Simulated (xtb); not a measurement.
**BGeH4F (SMILES F[BH][GeH3]) at GFN2-xTB**

What is the vertical electron affinity of BGeH4F at GFN2-xTB? 

Program for the calculation: xtb 6.7.1.

11 further runs of the same task are left out: 1 for a known fault of the program, 10 set aside as unsound or not needed.

**1. The molecule**

BGeH4F: 7 atoms, total charge 0, spin state singlet. As SMILES, `F[BH][GeH3]`. The coordinates come from a PBE0-D4/def2-TZVP relaxation.

Bond lengths: F1–B2 1.319 Å, B2–Ge3 2.082 Å, B2–H4 1.201 Å, Ge3–H5 1.537 Å, Ge3–H6 1.540 Å, Ge3–H7 1.539 Å. Angles: F1–B2–Ge3 118.7°, F1–B2–H4 116.5°, Ge3–B2–H4 124.8°, B2–Ge3–H5 111.8°, B2–Ge3–H6 110.3°, B2–Ge3–H7 110.6°, H5–Ge3–H6 108.2°, H5–Ge3–H7 108.3°, H6–Ge3–H7 107.4°.

**2. Energy and forces at GFN2-xTB**

Input file in.coord:

```
$coord angs
    -1.5497000    -1.4450000     0.5217000  F
    -0.2992000    -1.1926000     0.1849000  B
     0.2665000     0.7829000    -0.1508000  Ge
     0.4337000    -2.1405000     0.0983000  H
     1.7366000     0.8904000    -0.5863000  H
     0.0831000     1.6168000     1.1305000  H
    -0.6099000     1.4200000    -1.2441000  H
$end
```

Launch:

```sh
$ xtb in.coord --grad --gfn 2 | tee xtb.out
```

The program printed:

```text
* xtb version 6.7.1
[...]
          :  # basis functions                  22          :
[...]
          :  # electrons                        18          :
[...]
          :  Hamiltonian                  GFN2-xTB          :
[...]
          :  net charge                          0          :
          :  unpaired electrons                  0          :
[...]
   *** convergence criteria satisfied after 12 iterations ***
[...]
         ::                     SUMMARY                     ::
         :::::::::::::::::::::::::::::::::::::::::::::::::::::
         :: total energy              -9.951215135989 Eh    ::
         :: gradient norm              0.028910401030 Eh/a0 ::
         :: HOMO-LUMO gap              3.292831043545 eV    ::
         ::.................................................::
         :: SCC energy                -9.992540952341 Eh    ::
         :: -> isotropic ES            0.027926406373 Eh    ::
         :: -> anisotropic ES          0.001138043251 Eh    ::
         :: -> anisotropic XC         -0.000669385700 Eh    ::
         :: -> dispersion             -0.002526187256 Eh    ::
         :: repulsion energy           0.041325816352 Eh    ::
         :: add. restraining           0.000000000000 Eh    ::
         :: total charge               0.000000000000 e     ::
         :::::::::::::::::::::::::::::::::::::::::::::::::::::
[...]
         9        2.0000           -0.4031510             -10.9703 (HOMO)
        10                         -0.2821417              -7.6775 (LUMO)
[...]
     #   Z          covCN         q      C6AA      α(0)
     1   9          0.723    -0.235    11.610     4.024
     2   5          2.581     0.356    16.920     7.009
     3  32          3.716     0.031   171.331    23.500
     4   1          0.926    -0.090     5.219     3.573
     5   1          0.928    -0.025     3.521     2.934
     6   1          0.927    -0.019     3.407     2.887
     7   1          0.927    -0.018     3.396     2.882
[...]
     #   Z sym  total        # sym  WBO       # sym  WBO       # sym  WBO
 ---------------------------------------------------------------------------
     1   9      1.237 --     2      1.189
     2   5      3.153 --     1      1.189     4      0.968     3      0.829
     3  32      3.452 --     5      0.870     7      0.866     6      0.866
                             2      0.829
     4   1      0.992 --     2      0.968
     5   1      0.999 --     3      0.870
     6   1      1.000 --     3      0.866
     7   1      1.000 --     3      0.866
 ---------------------------------------------------------------------------
[...]
molecular dipole:
                 x           y           z       tot (Debye)
 q only:        0.366       0.100      -0.103
   full:        0.153      -0.265      -0.013       0.779
molecular quadrupole (traceless):
[...]
          | TOTAL ENERGY               -9.951215135989 Eh   |
          | GRADIENT NORM               0.028910401030 Eh/α |
          | HOMO-LUMO GAP               3.292831043545 eV   |
           -------------------------------------------------
[...]
```

Standard error:

```text
normal termination of xtb
```

It took 0.03 s on 1 thread of Arm Neoverse N1, shared host.

**3. The doublet anion at the same level**

Input file coord:

```
$coord
     -2.928508575333     -2.730654250084      0.985870119217  f
     -0.565406056488     -2.253687376229      0.349410360443  b
      0.503612012213      1.479466582970     -0.284970699594  ge
      0.819574220250     -4.044958769761      0.185760078051  h
      3.281698388025      1.682612141367     -1.107946426868  h
      0.157036240956      3.055309198295      2.136335383889  h
     -1.152543963409      2.683411096969     -2.351008271647  h
$end
```

Launch:

```sh
$ xtb coord --grad --chrg -1 --uhf 1 --gfn 2 | tee coord.out
```

The program printed:

```text
* xtb version 6.7.1
[...]
          :  # basis functions                  22          :
[...]
          :  # electrons                        19          :
[...]
          :  Hamiltonian                  GFN2-xTB          :
[...]
          :  net charge                         -1          :
          :  unpaired electrons                  1          :
[...]
   *** convergence criteria satisfied after 14 iterations ***
[...]
         ::                     SUMMARY                     ::
         :::::::::::::::::::::::::::::::::::::::::::::::::::::
         :: total energy             -10.084794751980 Eh    ::
         :: gradient norm              0.143921554508 Eh/a0 ::
         :: HOMO-LUMO gap              2.786225641221 eV    ::
         ::.................................................::
         :: SCC energy               -10.126120568331 Eh    ::
         :: -> isotropic ES            0.155883605601 Eh    ::
         :: -> anisotropic ES          0.006070737639 Eh    ::
         :: -> anisotropic XC         -0.000405852867 Eh    ::
         :: -> dispersion             -0.004152031357 Eh    ::
         :: repulsion energy           0.041325816350 Eh    ::
         :: add. restraining           0.000000000000 Eh    ::
         :: total charge              -1.000000000000 e     ::
         :::::::::::::::::::::::::::::::::::::::::::::::::::::
[...]
        10        1.0000            0.0118079               0.3213 (HOMO)
        11                          0.1141998               3.1075 (LUMO)
[...]
     #   Z          covCN         q      C6AA      α(0)
     1   9          0.723    -0.403    13.562     4.349
     2   5          2.581     0.175    19.461     7.517
     3  32          3.716     0.015   171.679    23.524
     4   1          0.926    -0.247    15.175     6.092
     5   1          0.928    -0.184     9.661     4.860
     6   1          0.927    -0.178     9.311     4.771
     7   1          0.927    -0.177     9.247     4.755
[...]
     #   Z sym  total        # sym  WBO       # sym  WBO       # sym  WBO
 ---------------------------------------------------------------------------
     1   9      0.973 --     2      0.912
     2   5      3.074 --     3      1.085     4      0.916     1      0.912
     3  32      3.675 --     2      1.085     5      0.858     7      0.845
                             6      0.843
     4   1      0.939 --     2      0.916
     5   1      0.966 --     3      0.858
     6   1      0.968 --     3      0.843
     7   1      0.968 --     3      0.845
 ---------------------------------------------------------------------------
[...]
molecular dipole:
                 x           y           z       tot (Debye)
 q only:        0.458       0.397      -0.146
   full:        0.382       0.693      -0.145       2.046
molecular quadrupole (traceless):
[...]
          | TOTAL ENERGY              -10.084794751980 Eh   |
          | GRADIENT NORM               0.143921554508 Eh/α |
          | HOMO-LUMO GAP               2.786225641221 eV   |
           -------------------------------------------------
[...]
```

Standard error:

```text
normal termination of xtb
```

Wall time 0.031 s (1 thread of Arm Neoverse N1, shared host).

**4. Outcome**

Level: GFN2-xTB.

```
                                         quantity          value
                     singlet BGeH4F: total energy    -9.95122 Eh
                    singlet BGeH4F: dipole moment         0.78 D
                      singlet BGeH4F: HOMO energy      -10.97 eV
                      singlet BGeH4F: LUMO energy       -7.68 eV
                    singlet BGeH4F: HOMO–LUMO gap        3.29 eV
                singlet BGeH4F: dispersion energy   -6.63 kJ/mol
         singlet BGeH4F: largest force on an atom     0.655 eV/Å
   singlet BGeH4F: mean polarisability (D4 model)     46.8 bohr³
                      doublet anion: total energy   -10.08479 Eh
       doublet anion: HOMO energy (partly filled)        0.32 eV
                       doublet anion: LUMO energy        3.11 eV
                 doublet anion: dispersion energy  -10.90 kJ/mol
          doublet anion: largest force on an atom     4.599 eV/Å
    doublet anion: mean polarisability (D4 model)     55.9 bohr³
vertical electron affinity (to the doublet anion)       3.635 eV
```

In words: At fixed nuclei the extra electron is bound by 3.63 eV (84 kcal/mol). The largest force (singlet BGeH4F) is 0.65 eV/Å: the shape isn't a stationary point for this species at this level. A minimal valence basis can't be trusted even for the sign of an electron affinity. No empirical shift is applied, and without it xTB methods put this difference several eV too high. Mulliken charges (singlet BGeH4F) run from -0.23 on F1 to +0.36 on B2. 
